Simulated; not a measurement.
# BaBe7C4: from a guess to a relaxed structure, part 4 of 4

Aim: relax a trial structure of BaBe7C4 and see where it ends.

DFT PBE, scalar-relativistic, plane waves, PAW.

## Step 5: Final relaxation

The end of the coarse run is made exact in the group found at a tolerance of 0.06 Å and reduced to its primitive cell.

File input.yaml:

```yaml
crystal:
  lattice:
    - [2.5754015727, -7.2284195891, 0.0]
    - [2.5754015727, 7.2284195891, 0.0]
    - [0.0, 0.0, 7.0743080415]
  atoms:
    - { symbol: Ba, position: [0.0, 0.0, 0.5] }
    - { symbol: Be, position: [0.5, 0.5, 0.0] }
    - { symbol: Be, position: [0.3992376803, 0.6007623197, 0.6734989107] }
    - { symbol: Be, position: [0.6007623197, 0.3992376803, 0.6734989107] }
    - { symbol: Be, position: [0.3992376803, 0.6007623197, 0.3265010893] }
    - { symbol: Be, position: [0.6007623197, 0.3992376803, 0.3265010893] }
    - { symbol: Be, position: [0.5, 0.0, 0.5] }
    - { symbol: Be, position: [0.0, 0.5, 0.5] }
    - { symbol: C, position: [0.5, 0.5, 0.7672662253] }
    - { symbol: C, position: [0.5, 0.5, 0.2327337747] }
    - { symbol: C, position: [0.3202765324, 0.6797234676, 0.5] }
    - { symbol: C, position: [0.6797234676, 0.3202765324, 0.5] }
basis:
  ecutwfc: 420
kpoints:
  mp_grid: { grid: [6, 6, 4] }
hamiltonian:
  xc: pbe
scf:
  occupations: { method: gaussian, width: 0.02 }
output:
  forces: true
  stress: true
  eigenvalues: true
relax:
  adjacent_minimum: "off"
  f_tol: 0.01
  max_steps: 80
  cell: { stress_tol: 0.05 }
```

Started as:

```console
$ dft run input.yaml --threads 1 --pin off --max-ram 2560MiB --backend cpu --events-out ev --progress --plain --runs-dir out
```

Log:

```text
Warning: RAYON_NUM_THREADS=1 ignored (pool sized by the plan → 1); use --threads N
Engine: dft, x86_64-unknown-linux-gnu
Pseudopotentials: kind: paw
Pseudopotential: Ba, paw, valence charge 10, recommended cutoff 420 eV (normal), Ba.paw
Pseudopotential: Be, paw, valence charge 2, recommended cutoff 420 eV (normal), Be.paw
Pseudopotential: C, paw, valence charge 4, recommended cutoff 420 eV (normal), C.paw
Functional definition: PBE
  parameter kappa = 0.804
  parameter beta = 0.06672455060314922
  exchange = pbe_x(kappa = kappa, mu = beta*pi^2/3)
  correlation = pbe_c(beta = beta)
Crystal: 12 atoms, lattice volume = 263.392 Å³
Basis set: ecut = 420 eV, 5155 PW (Γ), exchange–correlation on 108×108×96 points (8 copies of the dense FFT grid, shifted against one another)
Bands: 32, of which v1, the nominal top of the filled ones, is band 20 counted from 1 (19 counted from 0)
Symmetry: 8 space group operations
Space group: Cmmm (ITA 65), of the structure as read, at distance tolerance 6.4e-5 Å
k-points: 39 of 144
Non-local potential: Ba, projectors of the file, l = 0: 3, l = 1: 2, l = 2: 2, l = 3: 2
Non-local potential: Be, projectors of the file, l = 0: 2, l = 1: 2, l = 2: 1
Non-local potential: C, projectors of the file, l = 0: 2, l = 1: 2, l = 2: 1
PAW form: soft (Blöchl's): semilocal exchange-correlation on the pseudo side does not see the compensation charge
PAW one-centre angular grid: Ba, 194 points (default); XC on 64 Gauss nodes
PAW one-centre angular grid: Be, 110 points (default); XC on 64 Gauss nodes
PAW one-centre angular grid: C, 110 points (default); XC on 64 Gauss nodes
Initial density: superposition of atomic densities (neutral atoms: chi_scale 0, normalization atom), corrected by the library's trained network
Initial wavefunctions: pseudopotential atomic-orbital guess
Functional: x = pbe(κ = 0.804, μ = 0.2195149727645171), c = pbe(β = 0.06672455060314922)
SCF iter   1: F=—  HF=-7598.772428 eV  |F-HF|=—  |Δ(HF+E_count)|=         —  Δρ=5.73e-3  dr2=2.59e-1  ethr=1.77e-3  ⟨swp⟩=10.9  Hψ=8600  notcnv=0  defer=26
preconditioner: auto → Resta (q_TF=auto, 1.993 Å⁻¹)  ε∞=3.3  [insulator: Δε(μ)=1.147 eV  Ē_g=9.329 eV  σ=0.020 eV  W_gap=1.00  n_scr=36 (ndim 8)  ℏωp=14.1 eV  f_vac=0.228  D(μ)=0.00/eV (n_scr^D=0)  ε∞_Penn≈3.3  vacuum switching on, ρ_ref=6.3e-3 e/Å³]
SCF iter   2: F=—  HF=-7598.717417 eV  |F-HF|=—  |Δ(HF+E_count)|=   5.50e-2  Δρ=3.07e-3  dr2=2.91e-2  ethr=6.49e-4  ⟨swp⟩=2.4  Hψ=2086  notcnv=0  defer=201
SCF iter   3: F=—  HF=-7598.711641 eV  |F-HF|=—  |Δ(HF+E_count)|=   5.78e-3  Δρ=1.17e-3  dr2=7.75e-3  ethr=7.29e-5  ⟨swp⟩=2.1  Hψ=1775  notcnv=0  defer=201
SCF iter   4: F=—  HF=-7598.710321 eV  |F-HF|=—  |Δ(HF+E_count)|=   1.32e-3  Δρ=2.87e-4  dr2=2.77e-4  ethr=1.94e-5  ⟨swp⟩=2.8  Hψ=1883  notcnv=0  defer=201
SCF iter   5: F=—  HF=-7598.710432 eV  |F-HF|=—  |Δ(HF+E_count)|=   1.11e-4  Δρ=7.55e-5  dr2=1.88e-5  ethr=6.92e-7  ⟨swp⟩=2.3  Hψ=1648  notcnv=0  defer=201
SCF iter   6: F=—  HF=-7598.710417 eV  |F-HF|=—  |Δ(HF+E_count)|=   1.51e-5  Δρ=2.30e-5  dr2=2.14e-6  ethr=4.70e-8  ⟨swp⟩=2.1  Hψ=1813  notcnv=0  defer=201
SCF iter   7: F=—  HF=-7598.710418 eV  |F-HF|=—  |Δ(HF+E_count)|=   3.81e-7  Δρ=1.11e-5  dr2=5.00e-7  ethr=5.35e-9  ⟨swp⟩=2.0  Hψ=1671  notcnv=0  defer=201
SCF iter   8: F=-7598.710418 eV  HF=-7598.710418 eV  |F-HF|=6.79e-9  |Δ(HF+E_count)|=   4.36e-8  Δρ=2.40e-6  dr2=2.78e-8  ethr=2.50e-10  ⟨swp⟩=11.4  Hψ=7082  notcnv=0
SCF 1 converged in 8 iterations: F = -7598.710418 eV  dr2 = 2.78e-8
relax step   1: F+E_penalty+E_count = -7598.71041763 eV  Δ(F+E_penalty+E_count) = +0.000e0 eV  max|allowed force component| = 9.770e-3 eV/Å  Δτ_max = 0.0000 Å  P = +0.028 GPa  Ω = 263.392 Å³  (8 SCF iters, dr2 threshold 1.00e-7 eV, accepted)
Crystal: 12 atoms, lattice volume = 263.259 Å³
Initial density: handed on by an earlier stage of this run
Initial wavefunctions: those handed on with the density
iter 1 solved again at ethr=4.82e-7 eV; its pass at ethr=3.10e-3 eV (dr2=1.93e-4 eV) is discarded
SCF iter   1: F=—  HF=-7598.711022 eV  |F-HF|=—  |Δ(HF+E_count)|=         —  Δρ=1.79e-4  dr2=1.98e-4  ethr=4.82e-7  ⟨swp⟩=3.2  Hψ=5340  notcnv=0
preconditioner: auto → Resta (q_TF=auto, 1.993 Å⁻¹)  ε∞=3.3  [insulator: Δε(μ)=0.920 eV  Ē_g=9.326 eV  σ=0.020 eV  W_gap=1.00  n_scr=36 (ndim 8)  ℏωp=14.1 eV  f_vac=0.223  D(μ)=0.00/eV (n_scr^D=0)  ε∞_Penn≈3.3]
SCF iter   2: F=—  HF=-7598.710989 eV  |F-HF|=—  |Δ(HF+E_count)|=   3.30e-5  Δρ=8.85e-5  dr2=3.01e-5  ethr=4.82e-7  ⟨swp⟩=2.1  Hψ=1501  notcnv=0
SCF iter   3: F=—  HF=-7598.710958 eV  |F-HF|=—  |Δ(HF+E_count)|=   3.11e-5  Δρ=3.16e-5  dr2=3.43e-6  ethr=7.51e-8  ⟨swp⟩=2.4  Hψ=1655  notcnv=0
SCF iter   4: F=—  HF=-7598.710958 eV  |F-HF|=—  |Δ(HF+E_count)|=   9.50e-7  Δρ=1.49e-5  dr2=9.19e-7  ethr=8.58e-9  ⟨swp⟩=2.0  Hψ=1794  notcnv=0
SCF iter   5: F=-7598.710959 eV  HF=-7598.710959 eV  |F-HF|=6.04e-8  |Δ(HF+E_count)|=   3.10e-8  Δρ=3.49e-6  dr2=5.52e-8  ethr=1.50e-10  ⟨swp⟩=6.2  Hψ=6381  notcnv=0
SCF 2 converged in 5 iterations: F = -7598.710959 eV  dr2 = 5.52e-8
relax step   2: F+E_penalty+E_count = -7598.71095857 eV  Δ(F+E_penalty+E_count) = -5.409e-4 eV  max|allowed force component| = 1.201e-2 eV/Å  Δτ_max = 0.0018 Å  P = +0.025 GPa  Ω = 263.259 Å³  energy of the carried Pulay correction = +6.787e-5 eV  (5 SCF iters, dr2 threshold 6.00e-8 eV, accepted)
Crystal: 12 atoms, lattice volume = 263.104 Å³
iter 1 solved again at ethr=1.59e-6 eV; its pass at ethr=3.10e-3 eV (dr2=6.36e-4 eV) is discarded
SCF iter   1: F=—  HF=-7598.711493 eV  |F-HF|=—  |Δ(HF+E_count)|=         —  Δρ=3.27e-4  dr2=6.05e-4  ethr=1.59e-6  ⟨swp⟩=3.8  Hψ=5536  notcnv=0
preconditioner: auto → Resta (q_TF=auto, 1.993 Å⁻¹)  ε∞=3.3  [insulator: Δε(μ)=0.909 eV  Ē_g=9.320 eV  σ=0.020 eV  W_gap=1.00  n_scr=36 (ndim 8)  ℏωp=14.1 eV  f_vac=0.222  D(μ)=0.00/eV (n_scr^D=0)  ε∞_Penn≈3.3]
SCF iter   2: F=—  HF=-7598.711400 eV  |F-HF|=—  |Δ(HF+E_count)|=   9.35e-5  Δρ=1.58e-4  dr2=9.89e-5  ethr=1.51e-6  ⟨swp⟩=2.7  Hψ=1719  notcnv=0
SCF iter   3: F=—  HF=-7598.711363 eV  |F-HF|=—  |Δ(HF+E_count)|=   3.70e-5  Δρ=6.04e-5  dr2=1.21e-5  ethr=2.47e-7  ⟨swp⟩=2.4  Hψ=1720  notcnv=0
SCF iter   4: F=—  HF=-7598.711374 eV  |F-HF|=—  |Δ(HF+E_count)|=   1.14e-5  Δρ=2.51e-5  dr2=2.82e-6  ethr=3.03e-8  ⟨swp⟩=2.0  Hψ=1855  notcnv=0
SCF iter   5: F=—  HF=-7598.711374 eV  |F-HF|=—  |Δ(HF+E_count)|=   7.61e-8  Δρ=6.59e-6  dr2=2.34e-7  ethr=7.05e-9  ⟨swp⟩=2.0  Hψ=1795  notcnv=0
SCF iter   6: F=—  HF=-7598.711374 eV  |F-HF|=—  |Δ(HF+E_count)|=   1.55e-7  Δρ=4.95e-6  dr2=9.70e-8  ethr=5.85e-10  ⟨swp⟩=2.0  Hψ=1794  notcnv=0
SCF iter   7: F=-7598.711374 eV  HF=-7598.711374 eV  |F-HF|=3.18e-11  |Δ(HF+E_count)|=   1.01e-8  Δρ=1.05e-6  dr2=5.40e-9  ethr=6.18e-11  ⟨swp⟩=5.9  Hψ=6073  notcnv=0
SCF 3 converged in 7 iterations: F = -7598.711374 eV  dr2 = 5.40e-9
relax step   3: F+E_penalty+E_count = -7598.71137413 eV  Δ(F+E_penalty+E_count) = -4.156e-4 eV  max|allowed force component| = 1.830e-2 eV/Å  Δτ_max = 0.0039 Å  P = -0.026 GPa  Ω = 263.104 Å³  energy of the carried Pulay correction = +1.488e-4 eV  (7 SCF iters, dr2 threshold 2.47e-8 eV, accepted)
Crystal: 12 atoms, lattice volume = 262.877 Å³
iter 1 solved again at ethr=2.73e-7 eV; its pass at ethr=3.10e-3 eV (dr2=1.09e-4 eV) is discarded
SCF iter   1: F=—  HF=-7598.711565 eV  |F-HF|=—  |Δ(HF+E_count)|=         —  Δρ=1.51e-4  dr2=1.16e-4  ethr=2.73e-7  ⟨swp⟩=2.1  Hψ=5213  notcnv=0
preconditioner: auto → Resta (q_TF=auto, 1.993 Å⁻¹)  ε∞=3.3  [insulator: Δε(μ)=0.911 eV  Ē_g=9.325 eV  σ=0.020 eV  W_gap=1.00  n_scr=36 (ndim 8)  ℏωp=14.1 eV  f_vac=0.222  D(μ)=0.00/eV (n_scr^D=0)  ε∞_Penn≈3.3]
SCF iter   2: F=—  HF=-7598.711535 eV  |F-HF|=—  |Δ(HF+E_count)|=   3.00e-5  Δρ=4.52e-5  dr2=7.69e-6  ethr=2.73e-7  ⟨swp⟩=2.0  Hψ=1679  notcnv=0
SCF iter   3: F=—  HF=-7598.711500 eV  |F-HF|=—  |Δ(HF+E_count)|=   3.52e-5  Δρ=1.68e-5  dr2=1.44e-6  ethr=1.92e-8  ⟨swp⟩=2.1  Hψ=1830  notcnv=0
SCF iter   4: F=—  HF=-7598.711500 eV  |F-HF|=—  |Δ(HF+E_count)|=   5.57e-8  Δρ=5.48e-6  dr2=1.80e-7  ethr=3.61e-9  ⟨swp⟩=2.4  Hψ=1773  notcnv=0
SCF iter   5: F=—  HF=-7598.711500 eV  |F-HF|=—  |Δ(HF+E_count)|=   5.45e-8  Δρ=3.55e-6  dr2=6.03e-8  ethr=4.50e-10  ⟨swp⟩=2.0  Hψ=1769  notcnv=0
SCF iter   6: F=-7598.711500 eV  HF=-7598.711500 eV  |F-HF|=5.69e-10  |Δ(HF+E_count)|=   4.30e-9  Δρ=1.06e-6  dr2=5.72e-9  ethr=5.23e-11  ⟨swp⟩=7.4  Hψ=4863  notcnv=0
SCF 4 converged in 6 iterations: F = -7598.711500 eV  dr2 = 5.72e-9
relax step   4: F+E_penalty+E_count = -7598.71150014 eV  Δ(F+E_penalty+E_count) = -1.260e-4 eV  max|allowed force component| = 1.518e-2 eV/Å  Δτ_max = 0.0007 Å  P = +0.017 GPa  Ω = 262.877 Å³  energy of the carried Pulay correction = +2.653e-4 eV  (6 SCF iters, dr2 threshold 2.09e-8 eV, accepted)
Crystal: 12 atoms, lattice volume = 262.977 Å³
iter 1 solved again at ethr=1.02e-7 eV; its pass at ethr=3.10e-3 eV (dr2=4.07e-5 eV) is discarded
SCF iter   1: F=—  HF=-7598.711513 eV  |F-HF|=—  |Δ(HF+E_count)|=         —  Δρ=8.21e-5  dr2=4.08e-5  ethr=1.02e-7  ⟨swp⟩=2.5  Hψ=4874  notcnv=0
preconditioner: auto → Resta (q_TF=auto, 1.993 Å⁻¹)  ε∞=3.3  [insulator: Δε(μ)=0.906 eV  Ē_g=9.321 eV  σ=0.020 eV  W_gap=1.00  n_scr=36 (ndim 8)  ℏωp=14.1 eV  f_vac=0.222  D(μ)=0.00/eV (n_scr^D=0)  ε∞_Penn≈3.3]
SCF iter   2: F=—  HF=-7598.711461 eV  |F-HF|=—  |Δ(HF+E_count)|=   5.18e-5  Δρ=2.80e-5  dr2=3.63e-6  ethr=1.02e-7  ⟨swp⟩=2.3  Hψ=1702  notcnv=0
SCF iter   3: F=—  HF=-7598.711467 eV  |F-HF|=—  |Δ(HF+E_count)|=   6.24e-6  Δρ=9.72e-6  dr2=4.89e-7  ethr=9.07e-9  ⟨swp⟩=2.0  Hψ=1771  notcnv=0
SCF iter   4: F=—  HF=-7598.711467 eV  |F-HF|=—  |Δ(HF+E_count)|=   3.04e-8  Δρ=3.95e-6  dr2=7.16e-8  ethr=1.22e-9  ⟨swp⟩=2.5  Hψ=1907  notcnv=0
SCF iter   5: F=-7598.711467 eV  HF=-7598.711467 eV  |F-HF|=4.51e-10  |Δ(HF+E_count)|=   1.76e-8  Δρ=9.59e-7  dr2=6.33e-9  ethr=3.60e-11  ⟨swp⟩=7.1  Hψ=4999  notcnv=0
SCF 5 converged in 5 iterations: F = -7598.711467 eV  dr2 = 6.33e-9
relax step   5: F+E_penalty+E_count = -7598.71146724 eV  Δ(F+E_penalty+E_count) = +3.289e-5 eV  max|allowed force component| = 2.175e-3 eV/Å  Δτ_max = 0.0007 Å  P = +0.001 GPa  Ω = 262.977 Å³  energy of the carried Pulay correction = +2.132e-4 eV  (5 SCF iters, dr2 threshold 1.44e-8 eV, accepted)
Initial wavefunctions: pseudopotential atomic-orbital guess (no wavefunctions were taken with the density)
iter 1 solved again at ethr=2.84e-7 eV; its pass at ethr=3.10e-3 eV (dr2=1.13e-4 eV) is discarded
SCF iter   1: F=—  HF=-7598.711366 eV  |F-HF|=—  |Δ(HF+E_count)|=         —  Δρ=1.25e-5  dr2=4.93e-8  ethr=2.84e-7  ⟨swp⟩=4.1  Hψ=11922  notcnv=0
eigensolver tolerance schedule: the retry pair's looser diagonalisation over-reported the residual by 2301.47 of it (diagonalisation noise at 0.27 of the residual, at the tolerance the schedule requests for it); recorded, not acted on — ethr = c·dr2/N_el stays at c = 1.0e-1
preconditioner: auto → Resta (q_TF=auto, 1.993 Å⁻¹)  ε∞=3.3  [insulator: Δε(μ)=0.907 eV  Ē_g=9.322 eV  σ=0.020 eV  W_gap=1.00  n_scr=36 (ndim 8)  ℏωp=14.1 eV  f_vac=0.222  D(μ)=0.00/eV (n_scr^D=0)  ε∞_Penn≈3.3]
SCF iter   2: F=—  HF=-7598.711338 eV  |F-HF|=—  |Δ(HF+E_count)|=   2.82e-5  Δρ=6.48e-6  dr2=1.72e-8  ethr=1.23e-10  ⟨swp⟩=3.0  Hψ=2438  notcnv=0
SCF iter   3: F=—  HF=-7598.711338 eV  |F-HF|=—  |Δ(HF+E_count)|=   1.95e-7  Δρ=2.15e-6  dr2=2.33e-9  ethr=4.31e-11  ⟨swp⟩=2.0  Hψ=1872  notcnv=0
SCF iter   4: F=—  HF=-7598.711338 eV  |F-HF|=—  |Δ(HF+E_count)|=   2.30e-8  Δρ=3.06e-7  dr2=4.76e-10  ethr=5.82e-12  ⟨swp⟩=2.0  Hψ=1872  notcnv=0
SCF iter   5: F=—  HF=-7598.711338 eV  |F-HF|=—  |Δ(HF+E_count)|=  5.46e-12  Δρ=2.03e-7  dr2=1.89e-10  ethr=1.00e-12  ⟨swp⟩=6.5  Hψ=4546  notcnv=0
SCF iter   6: F=-7598.711338 eV  HF=-7598.711338 eV  |F-HF|=1.82e-12  |Δ(HF+E_count)|=  2.91e-11  Δρ=5.56e-8  dr2=1.40e-11  ethr=1.00e-12  ⟨swp⟩=4.1  Hψ=3507  notcnv=0
SCF 6 converged in 6 iterations: F = -7598.711338 eV  dr2 = 1.40e-11
relax step   6: F+E_penalty+E_count = -7598.71133810 eV  Δ(F+E_penalty+E_count) = +1.291e-4 eV  max|allowed force component| = 2.083e-3 eV/Å  Δτ_max = 0.0000 Å  P = -0.000 GPa  Ω = 262.977 Å³  stress off target by 3.33e-3 GPa  SCF on the basis re-selected at this cell (its energy is not comparable with the rows above)  (6 SCF iters)
basis re-selected at this cell: Δ(F+E_penalty+E_count) = +1.291e-4 eV, ΔP = -0.001 GPa vs the last step (what re-selecting the basis moved, of the pressure what is left beyond the Pulay correction that the steps carried, after the strain that the cell walked since its last selection, with what the two solves' SCF thresholds leave and, on support functions, any second-order correction that the steps lacked; it is no measure of the basis error at this ecutwfc). This SCF's stress stands 3.33e-3 GPa from its target on what of the cell is left free (relax.cell.stress_tol is 5.00e-2 GPa) and its largest allowed force component is 2.08e-3 eV/Å (relax.f_tol is 1.00e-2 eV/Å): within both
SCF converged after 6 iterations
Free energy (F): -7598.711338 eV
Harris-Foulkes:  -7598.711338 eV  (|F-HF|=1.82e-12)
Internal energy: -7598.711338 eV  (E = F + TS)
E sigma→0 (E₀):  -7598.711338 eV
Fermi energy:    2.532901 eV
--- Per-component energies (eV) ---
  E_band       = -199.745142
  E_kinetic    = 655.391980
  E_local      = -1992.017719  (includes V_loc(G=0)·N_el)
  E_nonlocal   = 203.704307
  E_hartree    = 757.145494
  E_xc         = -491.023665
  E_vxc        = -508.404786  (∫ρ·V_xc dr)
  E_paw        = -6040.224503  (= ΣΔE_a)
  E_vpaw       = -72.710021  (= ΣTr[D̂ρ^β])
  E_aug_tail   = 0.000024  (compensation charges beyond the density's cutoff)
  E_ewald      = -691.687255
  E_smearing   = -0.000000  (= −TS)
  E_closure    = -0.000000  (closes the sum)
  Σ components = -7598.711338   (vs F -7598.711338, Δ=0.00e0)
--- Forces (eV/Å), atoms counted from 1 ---
  atom   1  Ba     0.00000000     0.00000000     0.00000000
  atom   2  Be    -0.00000000     0.00000000     0.00000000
  atom   3  Be    -0.00000000    -0.00185610     0.00095330
  atom   4  Be     0.00000000     0.00185610     0.00095330
  atom   5  Be    -0.00000000    -0.00185610    -0.00095330
  atom   6  Be     0.00000000     0.00185610    -0.00095330
  atom   7  Be     0.00000000    -0.00000000     0.00000000
  atom   8  Be     0.00000000     0.00000000     0.00000000
  atom   9  C      0.00000000     0.00000000    -0.00208265
  atom  10  C     -0.00000000     0.00000000     0.00208265
  atom  11  C     -0.00000000     0.00167324     0.00000000
  atom  12  C      0.00000000    -0.00167324    -0.00000000
  max |Σ_I F_I| component: 6.94e-18 eV/Å
--- Stress (GPa, compression-positive) ---
        0.001875       0.000000       0.000000
        0.000000       0.000966      -0.000000
        0.000000      -0.000000      -0.003330
  P = ⅓ Tr σ = -0.0002 GPa (-0.002 kbar)
--- Band table (eV; the first three rows and the last of 39) ---
  k-point 0: bands = ["-25.8998", "-11.3879", "-11.0916", "-11.0473", "-9.1246", "-8.7405", "-7.5419", "-7.0552", "-2.4178", "-2.0637", "-1.7150", "-1.5861", "-1.1364", "-0.8403", "-0.8046", "-0.3047", "0.1295", "0.8024", "0.9617", "1.3591", "2.9862", "3.5047", "4.3340", "4.6480", "4.9313", "5.2233", "5.5049", "5.5367", "6.0699", "6.2223", "7.2948", "7.3652"]
  k-point 1: bands = ["-25.8998", "-11.3878", "-11.0932", "-11.0472", "-9.1231", "-8.7403", "-7.4935", "-7.1167", "-2.3423", "-2.0510", "-1.7370", "-1.5843", "-1.1284", "-1.1181", "-0.4687", "-0.2159", "0.0583", "0.5519", "0.6444", "1.7862", "3.1847", "3.5718", "4.3469", "4.6543", "4.8509", "5.1323", "5.4253", "5.6821", "5.9632", "6.5692", "6.7878", "7.2603"]
  k-point 2: bands = ["-25.8998", "-11.3877", "-11.0948", "-11.0470", "-9.1216", "-8.7401", "-7.4215", "-7.2016", "-2.2615", "-2.0368", "-1.7614", "-1.5825", "-1.2373", "-1.1200", "-0.1981", "-0.1077", "0.0358", "0.1455", "0.4746", "2.0796", "3.4267", "3.6412", "4.3630", "4.6637", "4.7727", "5.0525", "5.0759", "6.0992", "6.3500", "6.3899", "6.5628", "6.8821"]
  k-point 38: bands = ["-25.8998", "-11.4029", "-11.0946", "-11.0471", "-8.9826", "-8.8549", "-7.4143", "-7.2006", "-2.4190", "-1.9889", "-1.7794", "-1.4426", "-1.2732", "-0.6537", "-0.4872", "-0.2711", "-0.2227", "0.0537", "0.4529", "2.0559", "3.2156", "4.3717", "4.8944", "4.9245", "5.3195", "5.3521", "5.3607", "5.6491", "5.8095", "5.9474", "6.7676", "6.7800"]
--- Relaxed structure (5 steps of the walk, 5 accepted, 1 SCFs on fresh bases) ---
  F+E_penalty+E_count = -7598.71133810 eV   max|allowed force component| = 2.083e-3 eV/Å   (the final SCF, on the basis selected at the relaxed cell)
  cell:  # Å, volume = 262.9771 Å³
    - [2.5688600985722334, -7.259951453167644, 7.259123869366184e-34]
    - [2.5688600985722334, 7.259951453167644, -2.91182402211159e-33]
    - [-2.5771208811802307e-33, -1.780089521241478e-33, 7.050400857225555]
  atoms:
    - { symbol: Ba, position: [-2.2887311290274176e-34, -2.288731129027418e-34, 0.5000000000000001] }
    - { symbol: Be, position: [0.5, 0.5, -4.470057449951648e-21] }
    - { symbol: Be, position: [0.3993256327593089, 0.6006743672406913, 0.6737752931659989] }
    - { symbol: Be, position: [0.6006743672406913, 0.3993256327593089, 0.6737752931659989] }
    - { symbol: Be, position: [0.3993256327593089, 0.6006743672406913, 0.3262247068340012] }
    - { symbol: Be, position: [0.6006743672406913, 0.3993256327593089, 0.3262247068340012] }
    - { symbol: Be, position: [0.5, 3.121021930754216e-34, 0.5000000000000001] }
    - { symbol: Be, position: [1.8950567623061587e-34, 0.5, 0.5000000000000001] }
    - { symbol: C, position: [0.5, 0.5, 0.7665017083254033] }
    - { symbol: C, position: [0.5, 0.5, 0.2334982916745967] }
    - { symbol: C, position: [0.3204496538817242, 0.6795503461182758, 0.5000000000000001] }
    - { symbol: C, position: [0.6795503461182758, 0.3204496538817242, 0.5000000000000001] }
```

Wall time 4.4 min (1 thread of Intel Xeon at 2.50GHz (Skylake/Cascade Lake), shared host); peak memory 0.68 GiB.

Relaxation path:

```csv
step,energy from step 1 (eV/cell),largest force component (eV/Å),pressure (GPa),volume (Å³)
1,0.0000,0.0098,0.03,263.39
2,-0.0005,0.0120,0.02,263.26
3,-0.0010,0.0183,-0.03,263.10
4,-0.0011,0.0152,0.02,262.88
5,-0.0010,0.0022,0.00,262.98
6,-0.0009,0.0021,0.00,262.98
```

Step 1 is the start. Step 6 repeats the geometry before it on a plane-wave basis chosen anew for that cell, so its energy need not be comparable with the rows above.

Lengths and angles in the start's conventional setting:

|  | before | after | change |
| --- | --- | --- | --- |
| a (Å) | 5.151 | 5.138 | -0.3 % |
| b (Å) | 14.457 | 14.520 | +0.4 % |
| c (Å) | 7.074 | 7.050 | -0.3 % |
| volume (Å³/atom) | 21.95 | 21.91 | -0.2 % |
| shortest distance (Å) | 1.601 | 1.601 | 0.0 % |
| space group (0.01 Å) | Cmmm | Cmmm | same |

The run keeps the 8 symmetry operations of the start, so it could not have lowered the symmetry.

## Step 6: What came out

What follows sums up all 4 parts. Changes of volume or cell count from the first structure of part 1.

| quantity | value |
| --- | --- |
| symmetry at the end (tolerance 0.02 Å) | space group Cmmm (No. 65) |
| conventional cell | a = 5.138 Å, b = 14.520 Å, c = 7.050 Å, α = 90.00°, β = 90.00°, γ = 90.00° |
| volume | 21.91 Å³/atom |
| energy over the elements | +0.33 eV/atom |
| gap on the mesh | 0.91 eV |

In words: The space group Cmmm (No. 65) is kept, and the volume per atom shrinks by 8.2 % from the first guess. The formation energy is positive, so the separate elements lie lower. No finished test with a distortion of lower symmetry is shown, so the end may be a saddle point.
